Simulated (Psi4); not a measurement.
# CAM-B3LYP/def2-SVP (core potential) run of InCNClF (SMILES N#[C][In]([F])[Cl])

What is the energy change on altering one bond length of InCNClF at CAM-B3LYP/def2-SVP (core potential)? 

The calculation is run with Psi4 1.11.

8 further runs of the same task are left out: 6 that didn't finish, 2 set aside as unsound or not needed.

**1. The structure to begin with**

The species is InCNClF (5 atoms), meant as a singlet with charge 0. As SMILES, `N#[C][In]([F])[Cl]`. Geometry: relaxed at PBE0-D4/def2-TZVP.

Bond lengths: N1–C2 1.152 Å, C2–In3 2.082 Å, In3–F4 1.924 Å, In3–Cl5 2.280 Å. Angles: N1–C2–In3 178.9°, C2–In3–F4 118.2°, C2–In3–Cl5 125.8°, F4–In3–Cl5 115.9°.

**2. A single-point energy at CAM-B3LYP/def2-SVP (core potential)**

calc.in reads:

```
memory 2.2 GB

molecule mol {
  0 1
  N     -1.392600     1.451400     1.648800
  C     -0.781900     0.784400     0.934900
  In     0.330400    -0.389600    -0.376400
  F      0.434400    -2.280900    -0.039700
  Cl     1.459700     0.361000    -2.209100
  units angstrom
  symmetry c1
}

set {
  basis                def2-SVP
  reference            rks
  puream               true
  e_convergence        1e-09
  d_convergence        1e-08
  scf_type             pk
  dft_radial_points    99
  dft_spherical_points 590
}

energy_value, wavefunction = energy('cam-b3lyp', return_wfn=True)
oeprop(wavefunction, 'DIPOLE', 'MAYER_INDICES', 'MULLIKEN_CHARGES', title='CAM-B3LYP')
```

Started as:

```sh
$ psi4 -n 1 calc.in calc.out
```

calc.out:

```text
[...]
    !!!  WARNING: ECP capability is in beta. Please check occupations closely.  !!!
[...]
  Running in c1 symmetry.
[...]
  Nuclear repulsion =  275.341192797407359
[...]
  Multiplicity = 1
[...]
  Nalpha       = 30
  Nbeta        = 30
[...]
    Number of basis functions: 86
[...]
   @RKS iter   1:  -842.51797197741951   -1.64504e+00   7.44885e-03 ADIIS/DIIS
[...]
   @RKS iter  13:  -842.70683362683690   -1.59162e-12   3.56388e-09 DIIS
[...]
    Orbital Energies [Eh]
    ---------------------
    Doubly Occupied:
       1A   -101.594996     2A    -24.729105     3A    -14.433656
       4A    -10.313299     5A     -9.549334     6A     -7.317289
       7A     -7.310800     8A     -7.310050     9A     -4.832845
      10A     -3.243794    11A     -3.235230    12A     -3.233229
      13A     -1.192763    14A     -1.000518    15A     -0.954994
      16A     -0.927422    17A     -0.923224    18A     -0.921423
      19A     -0.913380    20A     -0.877651    21A     -0.602673
      22A     -0.508271    23A     -0.472434    24A     -0.464172
      25A     -0.457693    26A     -0.439072    27A     -0.436884
      28A     -0.432217    29A     -0.412444    30A     -0.406323
[...]
  @RKS Final Energy:  -842.70683362683690
   => Energetics <=
    Nuclear Repulsion Energy =            275.3411927974073592
    One-Electron Energy =               -1782.6826803276296687
    Two-Electron Energy =                 715.1512330447178556
    DFT Exchange-Correlation Energy =     -50.5165791413324285
    Empirical Dispersion Energy =           0.0000000000000000
    VV10 Nonlocal Energy =                  0.0000000000000000
    Total Energy =                       -842.7068336268368967
[...]
 Multipole Moments:
 ------------------------------------------------------------------------------------
     Multipole            Electronic (a.u.)      Nuclear  (a.u.)        Total (a.u.)
 ------------------------------------------------------------------------------------
 L = 1.  Multiply by 2.5417464519 to convert [e a0] to [Debye]
 Dipole X            :          0.0040894            0.3220593            0.3261487
 Dipole Y            :        -12.0186893           12.0493539            0.0306646
 Dipole Z            :          3.1008944           -3.5816097           -0.4807153
 Magnitude           :                                                    0.5817220
[...]
  Mulliken Charges: (a.u.)
   Center  Symbol    Alpha    Beta     Spin     Total
       1     N     3.44714  3.44714  0.00000  0.10572
       2     C     3.13330  3.13330  0.00000 -0.26659
       3    IN    10.11884 10.11884  0.00000  0.76231
       4     F     4.70416  4.70416  0.00000 -0.40833
       5    CL     8.59656  8.59656  0.00000 -0.19311
   Total alpha = 30.00000, Total beta = 30.00000, Total charge =  0.00000
  Mayer Bond Indices:
[...]
```

Wall time 12 s (1 thread of Intel Xeon 6975P-C (Granite Rapids), shared host); peak memory 0.85 GiB.

**3. The distorted shape: energy and gradient at CAM-B3LYP/def2-SVP (core potential)**

cclfinn.xyz reads:

```xyz
5
CClFInN
N     -1.575799     1.651488     1.862957
C     -0.781900     0.784400     0.934900
In     0.330400    -0.389600    -0.376400
F      0.434400    -2.280900    -0.039700
Cl     1.459700     0.361000    -2.209100
```

job.py reads:

```python
import psi4

psi4.set_memory('2200 MB')
psi4.set_num_threads(1)
psi4.core.set_output_file('output.dat', False)

with open('cclfinn.xyz') as f:
    atoms = ''.join(f.readlines()[2:])
geom = psi4.geometry('0 1\n' + atoms + 'symmetry c1')

options = {'basis': 'def2-SVP', 'puream': True, 'e_convergence': 1e-09, 'd_convergence': 1e-08, 'scf_type': 'pk', 'dft_radial_points': 99, 'dft_spherical_points': 590}
psi4.set_options(options)

energy_value, wavefunction = psi4.gradient('cam-b3lyp', molecule=geom, return_wfn=True)
psi4.oeprop(wavefunction, 'LOWDIN_CHARGES', 'MULLIKEN_CHARGES', 'QUADRUPOLE')
print('gradient / Eh bohr^-1')
print(energy_value.np.round(6))
print(f'energy = {wavefunction.energy():.10f} Eh')
```

Started as:

```sh
$ python job.py
```

output.dat:

```text
[...]
    !!!  WARNING: ECP capability is in beta. Please check occupations closely.  !!!
[...]
  Running in c1 symmetry.
[...]
  Nuclear repulsion =  267.285799018435910
[...]
  Multiplicity = 1
[...]
  Nalpha       = 30
  Nbeta        = 30
[...]
    Number of basis functions: 86
[...]
   @RKS iter   1:  -842.42494827017811   -1.99905e+00   6.58333e-03 DIIS/ADIIS
[...]
   @RKS iter  14:  -842.56381070108216   -3.18323e-12   5.85795e-09 DIIS
[...]
    Orbital Energies [Eh]
    ---------------------
    Doubly Occupied:
       1A   -101.596245     2A    -24.730434     3A    -14.503640
       4A    -10.381742     5A     -9.550560     6A     -7.318592
       7A     -7.311974     8A     -7.311251     9A     -4.834668
      10A     -3.245277    11A     -3.237338    12A     -3.235172
      13A     -1.193882    14A     -0.956617    15A     -0.933917
      16A     -0.924965    17A     -0.923043    18A     -0.915263
      19A     -0.887077    20A     -0.878941    21A     -0.633525
      22A     -0.523048    23A     -0.472089    24A     -0.464453
      25A     -0.460052    26A     -0.429991    27A     -0.414568
      28A     -0.406604    29A     -0.378692    30A     -0.376832
[...]
  @RKS Final Energy:  -842.56381070108216
   => Energetics <=
    Nuclear Repulsion Energy =            267.2857990184359096
    One-Electron Energy =               -1766.4545842398570130
    Two-Electron Energy =                 706.9178896142567510
    DFT Exchange-Correlation Energy =     -50.3129150939178516
    Empirical Dispersion Energy =           0.0000000000000000
    VV10 Nonlocal Energy =                  0.0000000000000000
    Total Energy =                       -842.5638107010821614
[...]
  -Total Gradient:
     Atom            X                  Y                   Z
    ------   -----------------  -----------------  -----------------
       1       -0.163989562584     0.179138992088     0.191692254980
       2        0.167252890838    -0.182933187746    -0.195451388859
       3        0.000668524654     0.001730604932    -0.001410117034
       4       -0.000067745141     0.005250961843    -0.001258873881
       5       -0.003852309772    -0.003271950154     0.006432489355
[...]
 Multipole Moments:
 ------------------------------------------------------------------------------------
     Multipole            Electronic (a.u.)      Nuclear  (a.u.)        Total (a.u.)
 ------------------------------------------------------------------------------------
 L = 1.  Multiply by 2.5417464519 to convert [e a0] to [Debye]
 Dipole X            :          0.9368589           -0.6087164            0.3281425
 Dipole Y            :        -13.0336333           13.0659372            0.0323039
 Dipole Z            :          2.0095077           -2.4935463           -0.4840386
 Magnitude           :                                                    0.5856743
 L = 2.  Multiply by 1.3450342976 to convert [e a0^2] to [Debye ang]
 Quadrupole XX       :       -234.2273180          195.1147332          -39.1125848
 Quadrupole XY       :         83.3005053          -80.3511857            2.9493196
[...]
  Mulliken Charges: (a.u.)
   Center  Symbol    Alpha    Beta     Spin     Total
       1     N     3.54633  3.54633  0.00000 -0.09266
       2     C     3.04210  3.04210  0.00000 -0.08419
       3    IN    10.11301 10.11301  0.00000  0.77398
       4     F     4.70322  4.70322  0.00000 -0.40643
       5    CL     8.59535  8.59535  0.00000 -0.19070
   Total alpha = 30.00000, Total beta = 30.00000, Total charge =  0.00000
  Lowdin Charges: (a.u.)
   Center  Symbol    Alpha    Beta     Spin     Total
       1     N     3.53159  3.53159  0.00000 -0.06319
[...]
```

The script printed:

```text
gradient / Eh bohr^-1
[[-1.63990e-01  1.79139e-01  1.91692e-01]
 [ 1.67253e-01 -1.82933e-01 -1.95451e-01]
 [ 6.69000e-04  1.73100e-03 -1.41000e-03]
 [-6.80000e-05  5.25100e-03 -1.25900e-03]
 [-3.85200e-03 -3.27200e-03  6.43200e-03]]
energy = -842.5638107011 Eh
```

Run time: 16 s. Hardware: 1 thread of Intel Xeon 6975P-C (Granite Rapids), shared host; peak memory 0.84 GiB.

**4. Outcome**

At CAM-B3LYP/def2-SVP (core potential):

| quantity | value |
| --- | --- |
| first shape: total energy | -842.70683 Eh |
| first shape: dipole moment | 1.48 D |
| first shape: HOMO energy | -11.06 eV |
| first shape: LUMO energy | -1.57 eV |
| first shape: HOMO–LUMO gap | 9.48 eV |
| distorted shape: total energy | -842.56381 Eh |
| distorted shape: dipole moment | 1.49 D |
| distorted shape: HOMO energy | -10.25 eV |
| distorted shape: LUMO energy | -2.30 eV |
| distorted shape: HOMO–LUMO gap | 7.95 eV |
| distorted shape: largest force on an atom | 16.232 eV/Å |
| energy change with the N1–C2 bond stretched from 1.152 to 1.498 Å | 3.892 eV |

**Reading.** With the N1–C2 bond stretched from 1.152 to 1.498 Å the energy rises by 3.89 eV (376 kJ/mol). The first shape isn't relaxed at this level, so the change isn't measured from a minimum. Mulliken charges (first shape) run from -0.41 on F4 to +0.76 on In3; they depend strongly on the basis. Mulliken charges (distorted shape) run from -0.41 on F4 to +0.77 on In3; they depend strongly on the basis.
